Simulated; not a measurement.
# AcSe: finding the volume of zero pressure

The cell of AcSe is brought to zero pressure in steps from a wide start, first on a coarse mesh.

Program: an electronic-structure code. Level of theory: DFT PBE, scalar-relativistic, plane waves, PAW. These are calculated values, not measurements.

## 1. The system as given

It takes space group Fm-3m (No. 225, cubic). Conventional cell: a = 6.732 Å, b = 6.732 Å, c = 6.732 Å, α = 90.00°, β = 90.00°, γ = 90.00°. Ac (site symmetry m-3m) is surrounded by 6 Se at 3.37 Å. Se (site symmetry m-3m) is surrounded by 6 Ac at 3.37 Å.

As a file:

```
Ac Se
1.0
     0.00000    3.36588    3.36588
     3.36588    0.00000    3.36588
     3.36588    3.36588    0.00000
Ac Se
1 1
Direct
  0.50000 0.50000 0.50000
  0.00000 0.00000 0.00000
```

## 2. Coarse mesh, 38.13 Å³/atom

Input file input.yaml:

```yaml
crystal:
  lattice:
    - [0.0, 3.3658778446, 3.3658778446]
    - [3.3658778446, 0.0, 3.3658778446]
    - [3.3658778446, 3.3658778446, 0.0]
  atoms:
    - { symbol: Ac, position: [0.5, 0.5, 0.5] }
    - { symbol: Se, position: [0.0, 0.0, 0.0] }
basis:
  ecutwfc: 600
  ecutrho_ratio: 5
kpoints:
  mp_grid: { grid: [6, 6, 6] }
hamiltonian:
  xc: pbe
scf:
  occupations: { method: gaussian, width: 0.1 }
output:
  forces: true
  stress: true
  eigenvalues: true
```

Started as:

```console
dft run input.yaml --threads 2 --pin off --max-ram 5632MiB --backend cpu --events-out ev --progress --plain --runs-dir out
```

What it wrote (excerpt; [...] marks lines left out):

```text
Warning: RAYON_NUM_THREADS=2 ignored (pool sized by the plan → 2); use --threads N
[...]
Pseudopotentials: kind: paw
Pseudopotential: Ac, paw, valence charge 21, recommended cutoff 590 eV (normal), Ac.paw
Pseudopotential: Se, paw, valence charge 16, recommended cutoff 420 eV (normal), Se.paw
Functional definition: PBE
[...]
Crystal: 2 atoms, lattice volume = 76.265 Å³
Basis set: ecut = 600 eV, 2637 PW (Γ), exchange–correlation on 90×90×90 points (8 copies of the dense FFT grid, shifted against one another)
Bands: 23, of which v1, the nominal top of the filled ones, is band 19 counted from 1 (18 counted from 0)
Symmetry: 48 space group operations
Space group: Fm-3m (ITA 225), of the structure as read, at distance tolerance 4.2e-5 Å
k-points: 16 of 216
[...]
SCF iter   1: F=—  HF=-21509.527134 eV  |F-HF|=—  |Δ(HF+E_count)|=         —  Δρ=6.65e-2  dr2=7.49e0  ethr=3.10e-3  ⟨swp⟩=10.2  Hψ=2226  notcnv=0
[...]
SCF iter   9: F=-21507.051409 eV  HF=-21507.051409 eV  |F-HF|=8.97e-9  |Δ(HF+E_count)|=   2.20e-7  Δρ=3.34e-6  dr2=6.13e-9  ethr=2.70e-10  ⟨swp⟩=10.5  Hψ=2219  notcnv=0
[...]
SCF converged after 9 iterations
Free energy (F): -21507.051409 eV
[...]
E sigma→0 (E₀):  -21507.048757 eV
Entropy (-TS):   -0.005304 eV (-2.652 meV/atom)
Fermi energy:    10.782477 eV
[...]
--- Forces (eV/Å), atoms counted from 1 ---
  atom   1  Ac     0.00000000    -0.00000000     0.00000000
  atom   2  Se    -0.00000000     0.00000000     0.00000000
[...]
--- Stress (GPa, compression-positive) ---
       -7.431486       0.000000      -0.000000
        0.000000      -7.431486       0.000000
       -0.000000      -0.000000      -7.431486
  P = ⅓ Tr σ = -7.4315 GPa (-74.315 kbar)
--- Band table (eV; the first three rows and the last of 16) ---
  k-point 0: bands = ["-65.1692", "-65.1692", "-65.1646", "-65.1646", "-65.1646", "-37.6733", "-37.6733", "-37.6685", "-37.6685", "-37.6685", "-25.8465", "-5.3926", "-5.3926", "-5.3926", "-2.9454", "7.7566", "7.7566", "7.7566", "9.8253", "11.0846", "11.0846", "11.0846", "11.9078"]
[...]
```

Run time: 3 s. Hardware: 2 threads of Arm Neoverse V1, shared host; peak memory 0.51 GiB.

## 3. Coarse mesh, 36.24 Å³/atom

Edit input.yaml of step 2 so:

```diff
@@ -2,5 +2,5 @@
   lattice:
-    - [0.0, 3.3658778446, 3.3658778446]
-    - [3.3658778446, 0.0, 3.3658778446]
-    - [3.3658778446, 3.3658778446, 0.0]
+    - [0.0, 3.3093482513, 3.3093482513]
+    - [3.3093482513, 0.0, 3.3093482513]
+    - [3.3093482513, 3.3093482513, 0.0]
   atoms:
@@ -21 +21,5 @@
   eigenvalues: true
+  write_density: true
+  write_potential: true
+  elf: true
+  volumetric_format: npy
```

Started as:

```console
dft run input.yaml --threads 2 --pin off --max-ram 5632MiB --backend cpu --events-out ev --progress --plain --runs-dir out
```

What it wrote (excerpt; [...] marks lines left out):

```text
[...]
SCF converged after 7 iterations
Free energy (F): -21507.213528 eV
[...]
E sigma→0 (E₀):  -21507.211682 eV
Entropy (-TS):   -0.003692 eV (-1.846 meV/atom)
Fermi energy:    11.516772 eV
[...]
--- Forces (eV/Å), atoms counted from 1 ---
  atom   1  Ac     0.00000000    -0.00000000    -0.00000000
  atom   2  Se    -0.00000000    -0.00000000     0.00000000
[...]
--- Stress (GPa, compression-positive) ---
       -6.204795       0.000000      -0.000000
        0.000000      -6.204795      -0.000000
       -0.000000      -0.000000      -6.204795
  P = ⅓ Tr σ = -6.2048 GPa (-62.048 kbar)
--- Band table (eV; the first three rows and the last of 16) ---
  k-point 0: bands = ["-64.3179", "-64.3179", "-64.3129", "-64.3129", "-64.3129", "-37.0613", "-37.0613", "-37.0557", "-37.0557", "-37.0557", "-25.0224", "-4.5854", "-4.5854", "-4.5854", "-2.4260", "8.3501", "8.3501", "8.3501", "10.6449", "11.7213", "11.7213", "11.7213", "12.6040"]
[...]
```

It took 3.3 s on 2 threads of Arm Neoverse V1, shared host; peak memory 0.5 GiB.

## 4. Coarse mesh, 34.43 Å³/atom

Input file input.yaml:

```yaml
crystal:
  lattice:
    - [0.0, 3.253246765, 3.253246765]
    - [3.253246765, 0.0, 3.253246765]
    - [3.253246765, 3.253246765, 0.0]
  atoms:
    - { symbol: Ac, position: [0.5, 0.5, 0.5] }
    - { symbol: Se, position: [0.0, 0.0, 0.0] }
basis:
  ecutwfc: 600
  ecutrho_ratio: 5
kpoints:
  mp_grid: { grid: [6, 6, 6] }
hamiltonian:
  xc: pbe
scf:
  occupations: { method: gaussian, width: 0.1 }
output:
  forces: true
  stress: true
  eigenvalues: true
```

Started as:

```console
dft run input.yaml --threads 2 --pin off --max-ram 5632MiB --backend cpu --events-out ev --progress --plain --runs-dir out
```

What it wrote (excerpt; [...] marks lines left out):

```text
[...]
SCF converged after 9 iterations
Free energy (F): -21507.335674 eV
[...]
E sigma→0 (E₀):  -21507.333761 eV
Entropy (-TS):   -0.003825 eV (-1.912 meV/atom)
Fermi energy:    12.289902 eV
[...]
--- Forces (eV/Å), atoms counted from 1 ---
  atom   1  Ac     0.00000000    -0.00000000    -0.00000000
  atom   2  Se    -0.00000000     0.00000000    -0.00000000
[...]
--- Stress (GPa, compression-positive) ---
       -4.524177      -0.000000      -0.000000
        0.000000      -4.524177       0.000000
        0.000000       0.000000      -4.524177
  P = ⅓ Tr σ = -4.5242 GPa (-45.242 kbar)
--- Band table (eV; the first three rows and the last of 16) ---
  k-point 0: bands = ["-63.4234", "-63.4234", "-63.4177", "-63.4177", "-63.4177", "-36.4134", "-36.4134", "-36.4070", "-36.4070", "-36.4070", "-24.1602", "-3.7411", "-3.7411", "-3.7411", "-1.8758", "8.9817", "8.9817", "8.9817", "11.5208", "12.3884", "12.3884", "12.3884", "13.3351"]
[...]
```

Run time: 3 s. Hardware: 2 threads of Arm Neoverse V1, shared host; peak memory 0.48 GiB.

## 5. Coarse mesh, 32.71 Å³/atom

Edit input.yaml of step 4 so:

```diff
@@ -2,5 +2,5 @@
   lattice:
-    - [0.0, 3.253246765, 3.253246765]
-    - [3.253246765, 0.0, 3.253246765]
-    - [3.253246765, 3.253246765, 0.0]
+    - [0.0, 3.198096335, 3.198096335]
+    - [3.198096335, 0.0, 3.198096335]
+    - [3.198096335, 3.198096335, 0.0]
   atoms:
```

Started as:

```console
dft run input.yaml --threads 2 --pin off --max-ram 5632MiB --backend cpu --events-out ev --progress --plain --runs-dir out
```

What it wrote (excerpt; [...] marks lines left out):

```text
[...]
SCF converged after 9 iterations
Free energy (F): -21507.409617 eV
[...]
E sigma→0 (E₀):  -21507.407570 eV
Entropy (-TS):   -0.004095 eV (-2.047 meV/atom)
Fermi energy:    13.010036 eV
[...]
--- Forces (eV/Å), atoms counted from 1 ---
  atom   1  Ac     0.00000000    -0.00000000     0.00000000
  atom   2  Se    -0.00000000     0.00000000    -0.00000000
[...]
--- Stress (GPa, compression-positive) ---
       -2.189962      -0.000000      -0.000000
        0.000000      -2.189962      -0.000000
       -0.000000      -0.000000      -2.189962
  P = ⅓ Tr σ = -2.1900 GPa (-21.900 kbar)
--- Band table (eV; the first three rows and the last of 16) ---
  k-point 0: bands = ["-62.4969", "-62.4969", "-62.4908", "-62.4908", "-62.4908", "-35.7206", "-35.7206", "-35.7133", "-35.7133", "-35.7133", "-23.2717", "-2.8699", "-2.8699", "-2.8699", "-1.2917", "9.6518", "9.6518", "9.6518", "12.4476", "13.0803", "13.0803", "13.0803", "14.0951"]
[...]
```

Wall time 3.1 s (2 threads of Arm Neoverse V1, shared host); peak memory 0.47 GiB.

## 6. Coarse mesh, 31.45 Å³/atom

Edit input.yaml of step 5 so:

```diff
@@ -2,5 +2,5 @@
   lattice:
-    - [0.0, 3.198096335, 3.198096335]
-    - [3.198096335, 0.0, 3.198096335]
-    - [3.198096335, 3.198096335, 0.0]
+    - [0.0, 3.1564886907, 3.1564886907]
+    - [3.1564886907, 0.0, 3.1564886907]
+    - [3.1564886907, 3.1564886907, 0.0]
   atoms:
```

Started as:

```console
dft run input.yaml --threads 2 --pin off --max-ram 5632MiB --backend cpu --events-out ev --progress --plain --runs-dir out
```

What it wrote (excerpt; [...] marks lines left out):

```text
[...]
SCF converged after 8 iterations
Free energy (F): -21507.426503 eV
[...]
E sigma→0 (E₀):  -21507.424262 eV
Entropy (-TS):   -0.004482 eV (-2.241 meV/atom)
Fermi energy:    13.563289 eV
[...]
--- Forces (eV/Å), atoms counted from 1 ---
  atom   1  Ac     0.00000000    -0.00000000    -0.00000000
  atom   2  Se    -0.00000000     0.00000000    -0.00000000
[...]
--- Stress (GPa, compression-positive) ---
        0.132976      -0.000000       0.000000
        0.000000       0.132976       0.000000
        0.000000      -0.000000       0.132976
  P = ⅓ Tr σ = 0.1330 GPa (1.330 kbar)
--- Band table (eV; the first three rows and the last of 16) ---
  k-point 0: bands = ["-61.7640", "-61.7640", "-61.7577", "-61.7577", "-61.7577", "-35.1614", "-35.1614", "-35.1533", "-35.1533", "-35.1533", "-22.5722", "-2.1832", "-2.1832", "-2.1832", "-0.8220", "10.1909", "10.1909", "10.1909", "13.1929", "13.6279", "13.6279", "13.6279", "14.6979"]
[...]
```

It took 2.6 s on 2 threads of Arm Neoverse V1, shared host; peak memory 0.45 GiB.

## 7. Fine mesh, 31.45 Å³/atom

Edit input.yaml of step 6 so:

```diff
@@ -12,3 +12,3 @@
 kpoints:
-  mp_grid: { grid: [6, 6, 6] }
+  mp_grid: { grid: [12, 12, 12] }
 hamiltonian:
@@ -21 +21,7 @@
   eigenvalues: true
+checkpoint:
+  read: start.run
+  write: ck
+  compress: false
+  write_wavefunctions: false
+  write_every: 100000
```

Started as:

```console
dft run input.yaml --threads 2 --pin off --max-ram 5632MiB --backend cpu --events-out ev --progress --plain --runs-dir out
```

What it wrote (excerpt; [...] marks lines left out):

```text
[...]
SCF converged after 5 iterations
Free energy (F): -21507.401574 eV
[...]
E sigma→0 (E₀):  -21507.399070 eV
Entropy (-TS):   -0.005008 eV (-2.504 meV/atom)
Fermi energy:    13.456779 eV
[...]
--- Forces (eV/Å), atoms counted from 1 ---
  atom   1  Ac     0.00000000    -0.00000000    -0.00000000
  atom   2  Se    -0.00000000     0.00000000     0.00000000
[...]
--- Stress (GPa, compression-positive) ---
        0.069135       0.000000       0.000000
        0.000000       0.069135      -0.000000
        0.000000       0.000000       0.069135
  P = ⅓ Tr σ = 0.0691 GPa (0.691 kbar)
--- Band table (eV; the first three rows and the last of 72) ---
  k-point 0: bands = ["-61.7573", "-61.7573", "-61.7512", "-61.7512", "-61.7512", "-35.1706", "-35.1706", "-35.1625", "-35.1625", "-35.1625", "-22.5667", "-2.1788", "-2.1788", "-2.1788", "-0.8257", "10.1882", "10.1882", "10.1882", "13.1930", "13.6294", "13.6294", "13.6294", "14.6994"]
[...]
```

It took 6 s on 2 threads of Arm Neoverse V1, shared host; peak memory 0.54 GiB.

start.run is the saved state of the run that this one goes on from.

## 8. Fine mesh, 31.58 Å³/atom

Input file input.yaml:

```yaml
crystal:
  lattice:
    - [0.0, 3.1606917432, 3.1606917432]
    - [3.1606917432, 0.0, 3.1606917432]
    - [3.1606917432, 3.1606917432, 0.0]
  atoms:
    - { symbol: Ac, position: [0.5, 0.5, 0.5] }
    - { symbol: Se, position: [0.0, 0.0, 0.0] }
basis:
  ecutwfc: 600
  ecutrho_ratio: 5
kpoints:
  mp_grid: { grid: [12, 12, 12] }
hamiltonian:
  xc: pbe
scf:
  occupations: { method: gaussian, width: 0.1 }
output:
  forces: true
  stress: true
  eigenvalues: true
```

Started as:

```console
dft run input.yaml --threads 2 --pin off --max-ram 5632MiB --backend cpu --events-out ev --progress --plain --runs-dir out
```

What it wrote (excerpt; [...] marks lines left out):

```text
[...]
SCF converged after 9 iterations
Free energy (F): -21507.401489 eV
[...]
E sigma→0 (E₀):  -21507.398957 eV
Entropy (-TS):   -0.005064 eV (-2.532 meV/atom)
Fermi energy:    13.399932 eV
[...]
--- Forces (eV/Å), atoms counted from 1 ---
  atom   1  Ac     0.00000000    -0.00000000     0.00000000
  atom   2  Se    -0.00000000     0.00000000     0.00000000
[...]
--- Stress (GPa, compression-positive) ---
       -0.177179       0.000000      -0.000000
        0.000000      -0.177179       0.000000
       -0.000000       0.000000      -0.177179
  P = ⅓ Tr σ = -0.1772 GPa (-1.772 kbar)
--- Band table (eV; the first three rows and the last of 72) ---
  k-point 0: bands = ["-61.8329", "-61.8329", "-61.8268", "-61.8268", "-61.8268", "-35.2278", "-35.2278", "-35.2198", "-35.2198", "-35.2198", "-22.6387", "-2.2495", "-2.2495", "-2.2495", "-0.8742", "10.1326", "10.1326", "10.1326", "13.1158", "13.5729", "13.5729", "13.5729", "14.6373"]
[...]
```

It took 7.3 s on 2 threads of Arm Neoverse V1, shared host; peak memory 0.54 GiB.

## 9. Fine mesh, 31.48 Å³/atom

Edit input.yaml of step 8 so:

```diff
@@ -2,5 +2,5 @@
   lattice:
-    - [0.0, 3.1606917432, 3.1606917432]
-    - [3.1606917432, 0.0, 3.1606917432]
-    - [3.1606917432, 3.1606917432, 0.0]
+    - [0.0, 3.1576602389, 3.1576602389]
+    - [3.1576602389, 0.0, 3.1576602389]
+    - [3.1576602389, 3.1576602389, 0.0]
   atoms:
```

Started as:

```console
dft run input.yaml --threads 2 --pin off --max-ram 5632MiB --backend cpu --events-out ev --progress --plain --runs-dir out
```

What it wrote (excerpt; [...] marks lines left out):

```text
Warning: RAYON_NUM_THREADS=2 ignored (pool sized by the plan → 2); use --threads N
[...]
[... 4 set-up lines as earlier in the session ...]
[...]
Crystal: 2 atoms, lattice volume = 62.969 Å³
Basis set: ecut = 600 eV, 2085 PW (Γ), exchange–correlation on 80×80×80 points (8 copies of the dense FFT grid, shifted against one another)
Bands: 23, of which v1, the nominal top of the filled ones, is band 19 counted from 1 (18 counted from 0)
[... 1 set-up line as earlier in the session ...]
Space group: Fm-3m (ITA 225), of the structure as read, at distance tolerance 4.0e-5 Å
k-points: 72 of 1728
[...]
SCF iter   1: F=—  HF=-21509.783806 eV  |F-HF|=—  |Δ(HF+E_count)|=         —  Δρ=7.09e-2  dr2=6.50e0  ethr=3.10e-3  ⟨swp⟩=9.4  Hψ=9879  notcnv=0
[...]
SCF iter   9: F=-21507.401589 eV  HF=-21507.401589 eV  |F-HF|=2.18e-9  |Δ(HF+E_count)|=   8.10e-8  Δρ=2.56e-6  dr2=2.74e-9  ethr=2.70e-10  ⟨swp⟩=9.6  Hψ=9578  notcnv=0
[...]
SCF converged after 9 iterations
Free energy (F): -21507.401589 eV
[...]
E sigma→0 (E₀):  -21507.399077 eV
Entropy (-TS):   -0.005024 eV (-2.512 meV/atom)
Fermi energy:    13.440945 eV
[...]
--- Forces (eV/Å), atoms counted from 1 ---
  atom   1  Ac     0.00000000     0.00000000    -0.00000000
  atom   2  Se    -0.00000000     0.00000000     0.00000000
[...]
--- Stress (GPa, compression-positive) ---
       -0.000311       0.000000       0.000000
        0.000000      -0.000311       0.000000
       -0.000000      -0.000000      -0.000311
  P = ⅓ Tr σ = -0.0003 GPa (-0.003 kbar)
--- Band table (eV; the first three rows and the last of 72) ---
  k-point 0: bands = ["-61.7783", "-61.7783", "-61.7722", "-61.7722", "-61.7722", "-35.1865", "-35.1865", "-35.1784", "-35.1784", "-35.1784", "-22.5867", "-2.1985", "-2.1985", "-2.1985", "-0.8392", "10.1727", "10.1727", "10.1727", "13.1715", "13.6136", "13.6136", "13.6136", "14.6821"]
[...]
```

Run time: 7.1 s. Hardware: 2 threads of Arm Neoverse V1, shared host; peak memory 0.54 GiB.

## 10. Pressure against volume

| mesh | volume (Å³/atom) | pressure (GPa) | gap on the mesh |
| --- | --- | --- | --- |
| 6×6×6 | 38.132 | -7.43 | none (metal) |
| 6×6×6 | 36.243 | -6.20 | none (metal) |
| 6×6×6 | 34.431 | -4.52 | none (metal) |
| 6×6×6 | 32.710 | -2.19 | none (metal) |
| 6×6×6 | 31.449 | 0.13 | none (metal) |
| 12×12×12 | 31.449 | 0.07 | none (metal) |
| 12×12×12 | 31.575 | -0.18 | none (metal) |
| 12×12×12 | 31.484 | 0.00 | none (metal) |

## 11. What came out

| quantity | value |
| --- | --- |
| relaxed cell (conventional) | a = 6.315 Å, b = 6.315 Å, c = 6.315 Å, α = 90.00°, β = 90.00°, γ = 90.00° |
| volume | 31.48 Å³/atom |
| pressure left | 0.00 GPa |
| gap on the mesh | none (metal) |

**Reading.** 8 runs bring the pressure to 0.00 GPa, at 83 % of the first volume. Spin-orbit coupling is left out for Ac. Spin polarisation is off in the runs that give these values; a magnetic solution could lie lower.
